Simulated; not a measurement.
# HfNb2O2: what a guessed cell relaxes into, part 3 of 3

Where does this trial cell of HfNb2O2 go when cell and atoms are let free?

DFT PBE, scalar-relativistic, plane waves, PAW. Earlier steps stand in the parts before.

## 4. Full relaxation

The end of the coarse run is made exact in the group found at a tolerance of 0.06 Å and reduced to its primitive cell.

The input, input.yaml:

```yaml
crystal:
  lattice:
    - [5.0635967956, 0.0, 0.0]
    - [0.0, 5.0635967956, 0.0]
    - [0.0, 0.0, 5.4298311942]
  atoms:
    - { symbol: Hf, position: [0.5, 0.5, 0.5] }
    - { symbol: Nb, position: [0.0, 0.5, 0.5] }
    - { symbol: Nb, position: [0.5, 0.0, 0.5] }
    - { symbol: O, position: [0.5, 0.5, 0.8781223448] }
    - { symbol: O, position: [0.5, 0.5, 0.1218776552] }
basis:
  ecutwfc: 420
kpoints:
  mp_grid: { grid: [8, 8, 8] }
hamiltonian:
  xc: pbe
scf:
  occupations: { method: gaussian, width: 0.1 }
output:
  forces: true
  stress: true
  eigenvalues: true
  write_density: true
  write_potential: true
  elf: true
  volumetric_format: npy
relax:
  adjacent_minimum: "off"
  f_tol: 0.01
  max_steps: 80
  cell: { stress_tol: 0.05 }
```

Launch:

```
dft run input.yaml --threads 1 --pin off --max-ram 2560MiB --backend cpu --events-out ev --progress --plain --runs-dir out
```

What it wrote:

```text
Warning: RAYON_NUM_THREADS=1 ignored (pool sized by the plan → 1); use --threads N
Engine: dft, x86_64-unknown-linux-gnu
Pseudopotentials: kind: paw
Pseudopotential: Hf, paw, valence charge 26, recommended cutoff 420 eV (normal), Hf.paw
Pseudopotential: Nb, paw, valence charge 13, recommended cutoff 420 eV (normal), Nb.paw
Pseudopotential: O, paw, valence charge 6, recommended cutoff 420 eV (normal), O.paw
Functional definition: PBE
  parameter kappa = 0.804
  parameter beta = 0.06672455060314922
  exchange = pbe_x(kappa = kappa, mu = beta*pi^2/3)
  correlation = pbe_c(beta = beta)
Crystal: 5 atoms, lattice volume = 139.221 Å³
Basis set: ecut = 420 eV, 2679 PW (Γ), exchange–correlation on 72×72×80 points (8 copies of the dense FFT grid, shifted against one another)
Bands: 39, of which v1, the nominal top of the filled ones, is band 32 counted from 1 (31 counted from 0)
Symmetry: 16 space group operations
Space group: P4/mmm (ITA 123), of the structure as read, at distance tolerance 5.2e-5 Å
k-points: 75 of 512
Non-local potential: Hf, projectors of the file, l = 0: 3, l = 1: 2, l = 2: 2, l = 3: 3
Non-local potential: Nb, projectors of the file, l = 0: 3, l = 1: 2, l = 2: 2, l = 3: 1
Non-local potential: O, projectors of the file, l = 0: 2, l = 1: 2, l = 2: 1
PAW form: soft (Blöchl's): semilocal exchange-correlation on the pseudo side does not see the compensation charge
PAW one-centre angular grid: Hf, 590 points (default); XC on 64 Gauss nodes
PAW one-centre angular grid: Nb, 590 points (default); XC on 64 Gauss nodes
PAW one-centre angular grid: O, 110 points (default); XC on 64 Gauss nodes
Initial density: superposition of atomic densities (neutral atoms: chi_scale 0, normalization atom), corrected by the library's trained network
Initial wavefunctions: pseudopotential atomic-orbital guess
Functional: x = pbe(κ = 0.804, μ = 0.2195149727645171), c = pbe(β = 0.06672455060314922)
SCF iter   1: F=—  HF=-25947.976877 eV  |F-HF|=—  |Δ(HF+E_count)|=         —  Δρ=1.49e-2  dr2=3.45e-1  ethr=1.77e-3  ⟨swp⟩=5.0  Hψ=10907  notcnv=0
preconditioner: auto → LDOS  [metal: Δε(μ)=0.004 eV  Ē_g=7.855 eV  σ=0.100 eV  W_gap=0.02  n_scr=28 (ndim 8)  ℏωp=19.4 eV  f_vac=0.258  D(μ)=10.83/eV (n_scr^D=130)  β→1.0]
SCF iter   2: F=—  HF=-25947.946481 eV  |F-HF|=—  |Δ(HF+E_count)|=   3.04e-2  Δρ=5.78e-3  dr2=5.98e-2  ethr=5.39e-4  ⟨swp⟩=2.0  Hψ=3919  notcnv=0  defer=45
SCF iter   3: F=—  HF=-25947.952281 eV  |F-HF|=—  |Δ(HF+E_count)|=   5.80e-3  Δρ=4.75e-3  dr2=3.20e-2  ethr=9.34e-5  ⟨swp⟩=2.0  Hψ=5567  notcnv=0  defer=45
SCF iter   4: F=—  HF=-25947.946921 eV  |F-HF|=—  |Δ(HF+E_count)|=   5.36e-3  Δρ=9.16e-4  dr2=1.57e-3  ethr=5.00e-5  ⟨swp⟩=2.6  Hψ=5217  notcnv=0  defer=45
SCF iter   5: F=—  HF=-25947.947374 eV  |F-HF|=—  |Δ(HF+E_count)|=   4.54e-4  Δρ=4.37e-4  dr2=2.44e-4  ethr=2.45e-6  ⟨swp⟩=2.0  Hψ=5284  notcnv=0  defer=45
SCF iter   6: F=—  HF=-25947.947122 eV  |F-HF|=—  |Δ(HF+E_count)|=   2.52e-4  Δρ=1.62e-4  dr2=4.36e-5  ethr=3.81e-7  ⟨swp⟩=2.0  Hψ=5268  notcnv=0  defer=45
SCF iter   7: F=—  HF=-25947.946604 eV  |F-HF|=—  |Δ(HF+E_count)|=   5.19e-4  Δρ=4.95e-5  dr2=4.44e-6  ethr=6.81e-8  ⟨swp⟩=2.0  Hψ=4655  notcnv=0  defer=43
SCF iter   8: F=—  HF=-25947.946607 eV  |F-HF|=—  |Δ(HF+E_count)|=   3.78e-6  Δρ=1.68e-5  dr2=5.69e-7  ethr=6.93e-9  ⟨swp⟩=2.0  Hψ=4336  notcnv=0  defer=43
SCF iter   9: F=—  HF=-25947.946608 eV  |F-HF|=—  |Δ(HF+E_count)|=   2.27e-7  Δρ=6.33e-6  dr2=1.65e-7  ethr=1.56e-10  ⟨swp⟩=12.3  Hψ=20700  notcnv=0
SCF iter  10: F=-25947.946608 eV  HF=-25947.946608 eV  |F-HF|=6.85e-9  |Δ(HF+E_count)|=   1.09e-7  Δρ=3.49e-6  dr2=1.19e-8  ethr=1.56e-10  ⟨swp⟩=9.6  Hψ=18891  notcnv=0
SCF 1 converged in 10 iterations: F = -25947.946608 eV  dr2 = 1.19e-8
relax step   1: F+E_penalty+E_count = -25947.94660769 eV  Δ(F+E_penalty+E_count) = +0.000e0 eV  max|allowed force component| = 4.778e-2 eV/Å  Δτ_max = 0.0000 Å  P = +1.380 GPa  Ω = 139.221 Å³  (10 SCF iters, dr2 threshold 1.00e-7 eV, accepted)
Crystal: 5 atoms, lattice volume = 144.588 Å³
Basis set: ecut = 420 eV, 2843 PW (Γ), exchange–correlation on 72×72×80 points (8 copies of the dense FFT grid, shifted against one another)
Initial density: handed on by an earlier stage of this run
Initial wavefunctions: those handed on with the density
iter 1 solved again at ethr=6.13e-4 eV; its pass at ethr=3.10e-3 eV (dr2=3.92e-1 eV) is discarded
SCF iter   1: F=—  HF=-25948.026828 eV  |F-HF|=—  |Δ(HF+E_count)|=         —  Δρ=1.11e-2  dr2=3.94e-1  ethr=6.13e-4  ⟨swp⟩=1.0  Hψ=13979  notcnv=0
preconditioner: auto → LDOS  [metal: Δε(μ)=0.001 eV  Ē_g=7.679 eV  σ=0.100 eV  W_gap=0.01  n_scr=28 (ndim 8)  ℏωp=19.0 eV  f_vac=0.270  D(μ)=12.32/eV (n_scr^D=154)  β→1.0]
SCF iter   2: F=—  HF=-25947.962070 eV  |F-HF|=—  |Δ(HF+E_count)|=   6.48e-2  Δρ=5.80e-3  dr2=3.41e-2  ethr=6.13e-4  ⟨swp⟩=2.1  Hψ=4770  notcnv=0
SCF iter   3: F=—  HF=-25947.966137 eV  |F-HF|=—  |Δ(HF+E_count)|=   4.07e-3  Δρ=3.02e-3  dr2=1.61e-2  ethr=5.33e-5  ⟨swp⟩=2.0  Hψ=6252  notcnv=0  defer=29
SCF iter   4: F=—  HF=-25947.962801 eV  |F-HF|=—  |Δ(HF+E_count)|=   3.34e-3  Δρ=8.10e-4  dr2=1.68e-3  ethr=2.52e-5  ⟨swp⟩=2.0  Hψ=4500  notcnv=0  defer=29
SCF iter   5: F=—  HF=-25947.962648 eV  |F-HF|=—  |Δ(HF+E_count)|=   1.53e-4  Δρ=3.11e-4  dr2=2.33e-4  ethr=2.62e-6  ⟨swp⟩=2.0  Hψ=5253  notcnv=0  defer=29
SCF iter   6: F=—  HF=-25947.962186 eV  |F-HF|=—  |Δ(HF+E_count)|=   4.62e-4  Δρ=1.22e-4  dr2=4.84e-5  ethr=3.65e-7  ⟨swp⟩=2.0  Hψ=5286  notcnv=0  defer=29
SCF iter   7: F=—  HF=-25947.962211 eV  |F-HF|=—  |Δ(HF+E_count)|=   2.46e-5  Δρ=6.24e-5  dr2=7.49e-6  ethr=7.57e-8  ⟨swp⟩=2.0  Hψ=3677  notcnv=0  defer=29
SCF iter   8: F=—  HF=-25947.962216 eV  |F-HF|=—  |Δ(HF+E_count)|=   4.90e-6  Δρ=2.81e-5  dr2=1.61e-6  ethr=1.17e-8  ⟨swp⟩=2.0  Hψ=4323  notcnv=0  defer=29
SCF iter   9: F=-25947.962216 eV  HF=-25947.962216 eV  |F-HF|=6.18e-9  |Δ(HF+E_count)|=   2.65e-7  Δρ=8.97e-6  dr2=1.00e-7  ethr=7.81e-10  ⟨swp⟩=12.8  Hψ=22025  notcnv=0
SCF 2 converged in 9 iterations: F = -25947.962216 eV  dr2 = 1.00e-7
relax step   2: F+E_penalty+E_count = -25947.96221606 eV  Δ(F+E_penalty+E_count) = -1.561e-2 eV  max|allowed force component| = 6.567e-2 eV/Å  Δτ_max = 0.0005 Å  P = -0.606 GPa  Ω = 144.588 Å³  energy of the carried Pulay correction = -6.751e-3 eV  (9 SCF iters, dr2 threshold 5.00e-7 eV, accepted)
Crystal: 5 atoms, lattice volume = 143.231 Å³
Basis set: ecut = 420 eV, 2819 PW (Γ), exchange–correlation on 72×72×80 points (8 copies of the dense FFT grid, shifted against one another)
iter 1 solved again at ethr=3.04e-5 eV; its pass at ethr=3.10e-3 eV (dr2=1.94e-2 eV) is discarded
SCF iter   1: F=—  HF=-25947.970655 eV  |F-HF|=—  |Δ(HF+E_count)|=         —  Δρ=2.53e-3  dr2=2.02e-2  ethr=3.04e-5  ⟨swp⟩=2.0  Hψ=13741  notcnv=0
preconditioner: auto → LDOS  [metal: Δε(μ)=0.011 eV  Ē_g=7.755 eV  σ=0.100 eV  W_gap=0.06  n_scr=28 (ndim 8)  ℏωp=19.1 eV  f_vac=0.265  D(μ)=9.55/eV (n_scr^D=92)  β→1.0]
SCF iter   2: F=—  HF=-25947.967215 eV  |F-HF|=—  |Δ(HF+E_count)|=   3.44e-3  Δρ=1.20e-3  dr2=1.70e-3  ethr=3.04e-5  ⟨swp⟩=2.0  Hψ=4276  notcnv=0
SCF iter   3: F=—  HF=-25947.967315 eV  |F-HF|=—  |Δ(HF+E_count)|=   1.00e-4  Δρ=3.77e-4  dr2=4.01e-4  ethr=2.65e-6  ⟨swp⟩=2.0  Hψ=4336  notcnv=0
SCF iter   4: F=—  HF=-25947.966762 eV  |F-HF|=—  |Δ(HF+E_count)|=   5.54e-4  Δρ=1.38e-4  dr2=5.69e-5  ethr=6.27e-7  ⟨swp⟩=2.2  Hψ=4154  notcnv=0
SCF iter   5: F=—  HF=-25947.966759 eV  |F-HF|=—  |Δ(HF+E_count)|=   2.62e-6  Δρ=4.65e-5  dr2=6.82e-6  ethr=8.89e-8  ⟨swp⟩=2.0  Hψ=4301  notcnv=0
SCF iter   6: F=—  HF=-25947.966758 eV  |F-HF|=—  |Δ(HF+E_count)|=   8.49e-7  Δρ=1.98e-5  dr2=1.09e-6  ethr=1.07e-8  ⟨swp⟩=2.0  Hψ=5254  notcnv=0
SCF iter   7: F=-25947.966759 eV  HF=-25947.966758 eV  |F-HF|=1.30e-7  |Δ(HF+E_count)|=   4.32e-7  Δρ=1.06e-5  dr2=1.79e-7  ethr=7.81e-10  ⟨swp⟩=10.9  Hψ=22619  notcnv=0
SCF 3 converged in 7 iterations: F = -25947.966759 eV  dr2 = 1.79e-7
relax step   3: F+E_penalty+E_count = -25947.96675862 eV  Δ(F+E_penalty+E_count) = -4.543e-3 eV  max|allowed force component| = 1.076e-2 eV/Å  Δτ_max = 0.0010 Å  P = -0.106 GPa  Ω = 143.231 Å³  energy of the carried Pulay correction = -5.068e-3 eV  (7 SCF iters, dr2 threshold 5.00e-7 eV, accepted)
[... 10 lines left out ...]
relax step   4: F+E_penalty+E_count = -25947.96718728 eV  Δ(F+E_penalty+E_count) = -4.287e-4 eV  max|allowed force component| = 5.588e-3 eV/Å  Δτ_max = 0.0005 Å  P = -0.015 GPa  Ω = 143.035 Å³  energy of the carried Pulay correction = -4.823e-3 eV  (5 SCF iters, dr2 threshold 1.90e-7 eV, accepted)
[... 10 lines left out ...]
relax step   5: F+E_penalty+E_count = -25947.96719317 eV  Δ(F+E_penalty+E_count) = -5.890e-6 eV  max|allowed force component| = 7.072e-2 eV/Å  Δτ_max = 0.0008 Å  P = +0.022 GPa  Ω = 143.001 Å³  energy of the carried Pulay correction = -4.782e-3 eV  (6 SCF iters, dr2 threshold 1.97e-8 eV, rejected (line search))
[... 13 lines left out ...]
relax step   6: F+E_penalty+E_count = -25947.96721359 eV  Δ(F+E_penalty+E_count) = -2.631e-5 eV  max|allowed force component| = 2.170e-3 eV/Å  Δτ_max = 0.0001 Å  P = -0.006 GPa  Ω = 143.031 Å³  energy of the carried Pulay correction = -4.818e-3 eV  (9 SCF iters, accepted)
[... 13 lines left out ...]
relax step   7: F+E_penalty+E_count = -25947.97409750 eV  Δ(F+E_penalty+E_count) = -6.884e-3 eV  max|allowed force component| = 2.571e-3 eV/Å  Δτ_max = 0.0000 Å  P = +0.064 GPa  Ω = 143.031 Å³  stress off target by 1.33e-1 GPa  SCF on the basis re-selected at this cell (its energy is not comparable with the rows above)  (9 SCF iters)
[... 13 lines left out ...]
relax step   8: F+E_penalty+E_count = -25947.97389104 eV  Δ(F+E_penalty+E_count) = +2.065e-4 eV  max|allowed force component| = 9.962e-4 eV/Å  Δτ_max = 0.0002 Å  P = +0.006 GPa  Ω = 143.248 Å³  energy of the carried Pulay correction = -3.700e-4 eV  (7 SCF iters, dr2 threshold 4.42e-8 eV, accepted)
iter 1 solved again at ethr=6.18e-8 eV; its pass at ethr=3.10e-3 eV (dr2=3.96e-5 eV) is discarded
SCF iter   1: F=—  HF=-25947.974750 eV  |F-HF|=—  |Δ(HF+E_count)|=         —  Δρ=2.71e-5  dr2=1.66e-7  ethr=6.18e-8  ⟨swp⟩=3.4  Hψ=18968  notcnv=0
preconditioner: auto → LDOS  [metal: Δε(μ)=0.003 eV  Ē_g=7.742 eV  σ=0.100 eV  W_gap=0.02  n_scr=28 (ndim 8)  ℏωp=19.1 eV  f_vac=0.265  D(μ)=9.92/eV (n_scr^D=94)  β→1.0]
SCF iter   2: F=—  HF=-25947.974280 eV  |F-HF|=—  |Δ(HF+E_count)|=   4.70e-4  Δρ=1.19e-5  dr2=1.28e-7  ethr=2.60e-10  ⟨swp⟩=3.0  Hψ=6085  notcnv=0
SCF iter   3: F=—  HF=-25947.974279 eV  |F-HF|=—  |Δ(HF+E_count)|=   2.31e-7  Δρ=4.81e-6  dr2=1.46e-8  ethr=2.00e-10  ⟨swp⟩=2.0  Hψ=3950  notcnv=0
SCF iter   4: F=—  HF=-25947.974280 eV  |F-HF|=—  |Δ(HF+E_count)|=   2.45e-7  Δρ=9.74e-7  dr2=1.29e-9  ethr=2.28e-11  ⟨swp⟩=2.0  Hψ=4581  notcnv=0
SCF iter   5: F=—  HF=-25947.974280 eV  |F-HF|=—  |Δ(HF+E_count)|=  5.75e-10  Δρ=6.75e-7  dr2=4.29e-10  ethr=2.01e-12  ⟨swp⟩=2.0  Hψ=5328  notcnv=0
SCF iter   6: F=—  HF=-25947.974280 eV  |F-HF|=—  |Δ(HF+E_count)|=  3.42e-10  Δρ=3.71e-7  dr2=1.88e-10  ethr=1.00e-12  ⟨swp⟩=2.0  Hψ=5041  notcnv=0
SCF iter   7: F=-25947.974280 eV  HF=-25947.974280 eV  |F-HF|=5.09e-11  |Δ(HF+E_count)|=  9.39e-10  Δρ=1.25e-7  dr2=3.82e-11  ethr=1.00e-12  ⟨swp⟩=5.0  Hψ=14348  notcnv=0
SCF 9 converged in 7 iterations: F = -25947.974280 eV  dr2 = 3.82e-11
relax step   9: F+E_penalty+E_count = -25947.97427966 eV  Δ(F+E_penalty+E_count) = -3.886e-4 eV  max|allowed force component| = 9.704e-4 eV/Å  Δτ_max = 0.0000 Å  P = +0.008 GPa  Ω = 143.248 Å³  stress off target by 1.17e-2 GPa  SCF on the basis re-selected at this cell (its energy is not comparable with the rows above)  (7 SCF iters)
basis re-selected at this cell: Δ(F+E_penalty+E_count) = -3.886e-4 eV, ΔP = +0.002 GPa vs the last step (what re-selecting the basis moved, of the pressure what is left beyond the Pulay correction that the steps carried, after the strain that the cell walked since its last selection, with what the two solves' SCF thresholds leave and, on support functions, any second-order correction that the steps lacked; it is no measure of the basis error at this ecutwfc). This SCF's stress stands 1.17e-2 GPa from its target on what of the cell is left free (relax.cell.stress_tol is 5.00e-2 GPa) and its largest allowed force component is 9.70e-4 eV/Å (relax.f_tol is 1.00e-2 eV/Å): within both
SCF converged after 7 iterations
Free energy (F): -25947.974280 eV
Harris-Foulkes:  -25947.974280 eV  (|F-HF|=5.09e-11)
Internal energy: -25947.924657 eV  (E = F + TS)
E sigma→0 (E₀):  -25947.949468 eV
Entropy (-TS):   -0.049623 eV (-9.925 meV/atom)
Fermi energy:    6.694963 eV
--- Per-component energies (eV) ---
  E_band       = -778.093092
  E_kinetic    = 1558.260228
  E_local      = -13462.273580  (includes V_loc(G=0)·N_el)
  E_nonlocal   = -897.900703
  E_hartree    = 5880.964004
  E_xc         = -789.400496
  E_vxc        = -867.836208  (∫ρ·V_xc dr)
  E_paw        = -13394.093587  (= ΣΔE_a)
  E_vpaw       = 1129.724189  (= ΣTr[D̂ρ^β])
  E_aug_tail   = 0.004742  (compensation charges beyond the density's cutoff)
  E_ewald      = -4843.485265
  E_smearing   = -0.049623  (= −TS)
  E_closure    = -0.000000  (closes the sum)
  Σ components = -25947.974280   (vs F -25947.974280, Δ=0.00e0)
--- Forces (eV/Å), atoms counted from 1 ---
  atom   1  Hf     0.00000000     0.00000000     0.00000000
  atom   2  Nb     0.00000000     0.00000000     0.00000000
  atom   3  Nb     0.00000000     0.00000000     0.00000000
  atom   4  O      0.00000000     0.00000000     0.00097043
  atom   5  O      0.00000000     0.00000000    -0.00097043
  max |Σ_I F_I| component: 1.55e-28 eV/Å
--- Stress (GPa, compression-positive) ---
        0.011729       0.000000       0.000000
        0.000000       0.011729       0.000000
        0.000000       0.000000       0.000263
  P = ⅓ Tr σ = 0.0079 GPa (0.079 kbar)
--- Band table (eV; the first three rows and the last of 75) ---
  k-point 0: bands = ["-54.4808", "-48.5520", "-48.5505", "-25.1035", "-25.1035", "-24.9489", "-24.9039", "-24.5878", "-24.5878", "-23.6114", "-22.5507", "-22.5507", "-18.1791", "-8.9379", "-4.4311", "-4.4311", "-4.4177", "-4.4076", "-4.4076", "-4.4061", "-4.3539", "-3.2560", "-0.0032", "-0.0032", "2.9621", "3.3559", "3.3559", "3.9482", "4.5447", "5.4025", "6.4482", "6.9235", "6.9235", "7.1169", "7.5107", "7.5107", "8.8392", "9.8295", "10.1644"]
  k-point 1: bands = ["-54.4808", "-48.5520", "-48.5505", "-25.1034", "-25.1034", "-24.9491", "-24.9039", "-24.5878", "-24.5878", "-23.6185", "-22.5507", "-22.5507", "-18.1435", "-9.0961", "-4.4301", "-4.4301", "-4.4219", "-4.4177", "-4.4076", "-4.4076", "-4.4061", "-2.9394", "-0.0559", "-0.0559", "2.9710", "3.5126", "3.5126", "3.9497", "4.5452", "5.4282", "6.4870", "6.8115", "6.8115", "7.1653", "7.4799", "7.4799", "8.8392", "9.4448", "10.2073"]
  k-point 2: bands = ["-54.4808", "-48.5520", "-48.5505", "-25.1034", "-25.1034", "-24.9497", "-24.9040", "-24.5878", "-24.5878", "-23.6353", "-22.5506", "-22.5506", "-18.0560", "-9.4483", "-4.5061", "-4.4275", "-4.4275", "-4.4177", "-4.4076", "-4.4076", "-4.4061", "-2.2658", "-0.1723", "-0.1723", "2.9902", "3.9287", "3.9287", "3.9533", "4.5466", "5.4921", "6.4823", "6.4823", "6.6100", "7.2896", "7.4221", "7.4221", "8.7087", "8.8394", "10.2777"]
  k-point 74: bands = ["-54.4774", "-48.5570", "-48.5570", "-24.9123", "-24.9123", "-24.6519", "-24.5601", "-24.4868", "-24.4257", "-23.6974", "-23.3180", "-23.3180", "-17.9272", "-9.8876", "-4.5650", "-4.4394", "-4.4394", "-4.4257", "-4.4191", "-4.4191", "-4.4068", "-1.3832", "-0.2843", "-0.2843", "4.3835", "4.3835", "6.0015", "6.0015", "6.0873", "6.2699", "6.5196", "7.2221", "7.3209", "7.4668", "7.4668", "7.7655", "7.7774", "7.7774", "8.6335"]
--- Relaxed structure (7 steps of the walk, 6 accepted, 2 SCFs on fresh bases) ---
  F+E_penalty+E_count = -25947.97427966 eV   max|allowed force component| = 9.704e-4 eV/Å   (the final SCF, on the basis selected at the relaxed cell)
  cell:  # Å, volume = 143.2476 Å³
    - [5.144953156919935, -7.114867342365907e-34, 0.0]
    - [-7.114867342365907e-34, 5.144953156919935, 0.0]
    - [0.0, 0.0, 5.411585555937431]
  atoms:
    - { symbol: Hf, position: [0.5, 0.5, 0.5] }
    - { symbol: Nb, position: [3.452477100984811e-36, 0.5, 0.5] }
    - { symbol: Nb, position: [0.5, -2.853307964510781e-36, 0.5] }
    - { symbol: O, position: [0.5, 0.5, 0.8779010834856222] }
    - { symbol: O, position: [0.5, 0.5, 0.1220989165143778] }
```

It took 4.7 min on 1 thread of Intel Xeon Platinum 8375C at 2.90GHz (Ice Lake), shared host; peak memory 0.64 GiB.

The steps of the relaxation:

```
step  energy from step 1 (eV/cell)  largest force component (eV/Å)  pressure (GPa)  volume (Å³)
   1                        0.0000                          0.0478            1.38       139.22
   2                       -0.0156                          0.0657           -0.61       144.59
   3                       -0.0202                          0.0108           -0.11       143.23
   4                       -0.0206                          0.0056           -0.01       143.03
   5                       -0.0206                          0.0707            0.02       143.00
   6                       -0.0206                          0.0022           -0.01       143.03
   7                       -0.0275                          0.0026            0.06       143.03
   8                       -0.0273                          0.0010            0.01       143.25
   9                       -0.0277                          0.0010            0.01       143.25
```

Step 1 is the start. Steps 7, 9 each repeat the geometry before them on a plane-wave basis chosen anew, so the energy can jump there without any move. Step 5 was tried and not accepted.

|  | before | after | change |
| --- | --- | --- | --- |
| a (Å) | 5.064 | 5.145 | +1.6 % |
| b (Å) | 5.064 | 5.145 | +1.6 % |
| c (Å) | 5.430 | 5.412 | -0.3 % |
| volume (Å³/atom) | 27.84 | 28.65 | +2.9 % |
| shortest distance (Å) | 1.324 | 1.321 | -0.2 % |
| space group (0.01 Å) | P4/mmm | P4/mmm | same |

The run keeps the 16 symmetry operations of the start, so it could not have lowered the symmetry.

Density in a lattice plane of the grid's cell (edges 5.14 and 5.41 Å, at 0.500 of the third edge), which holds Hf and Nb and O.

Ten even steps from ' ' (0.01 e/Å³) to '@' (35.59 e/Å³):
```
                      ..                    
                    ......                  
                    ......                  
                      ..                    
                                            
                                            
                                            
..                ..::::::..                
......          ..::++##++::..          ....
......          ..==##@@##==..          ....
......          ..::++##++::..          ....
..                ..::::::..                
                                            
                                            
                                            
                      ..                    
                    ......                  
                    ......                  
                      ..                    
                                            
```
Columns run along the first of these edges and rows up along the second, over one cell in 22 and 20 even steps from the bottom left corner. Atoms in the plane (fractional): Hf at (0.50, 0.50), Nb at (0.00, 0.50), O at (0.50, 0.88), O at (0.50, 0.12).

ELF in the same plane.

Ten even steps from '0' (0.00) to '9' (0.86):
```
0000001367666763100000
0000014799525997410000
0000014899747998410000
0000113689888986311000
0000111246666642111000
1111221111121111122111
6653332113555311233356
8886432247999742234688
4687533479999974335786
0377533479999974335773
4687533479999974335786
8886432247999742234688
6653332113555311233356
1111221111121111122111
0000111246666642111000
0000113689888986311000
0000014899747998410000
0000014799525997410000
0000001367666763100000
0000000135787531000000
```
Columns run along the first of these edges and rows up along the second, over one cell in 22 and 20 even steps from the bottom left corner. Atoms in the plane (fractional): Hf at (0.50, 0.50), Nb at (0.00, 0.50), O at (0.50, 0.88), O at (0.50, 0.12).

Both are smooth fields of the valence electrons: close to the nuclei they are not physical.

Outside the cores ELF peaks at 0.88 beside O, off the lines to its neighbours, 0.6 Å from O; 0.77 on the O–O line, 0.7 Å from O; 0.57 between the atoms, 1.9 Å from Nb.

## 5. Summary of results

This closing draws on all 3 parts. Changes of volume or cell count from the first structure of part 1.

| quantity | value |
| --- | --- |
| symmetry at the end (tolerance 0.05 Å) | space group P4/mmm (No. 123) |
| conventional cell | a = 5.145 Å, b = 5.145 Å, c = 5.412 Å, α = 90.00°, β = 90.00°, γ = 90.00° |
| volume | 28.65 Å³/atom |
| energy over the elements (uncorrected; H, N, O, F and Cl as molecules) | +1.58 eV/atom |
| gap on the mesh | none (metal) |

In words: The space group P4/mmm (No. 123) is kept, and the volume per atom grows by 80.2 % from the first guess. The formation energy is positive, so the separate elements lie lower. No finished test with a distortion of lower symmetry is shown, so the end may be a saddle point. Spin-orbit coupling is left out for Hf. Some metallic runs here have no spin polarisation while others do, so their energies compare only roughly. Where forces pass 15 eV/Å atoms stand far too close, the PAW spheres overlap strongly and those numbers are rough. Other magnetic orders were not searched.
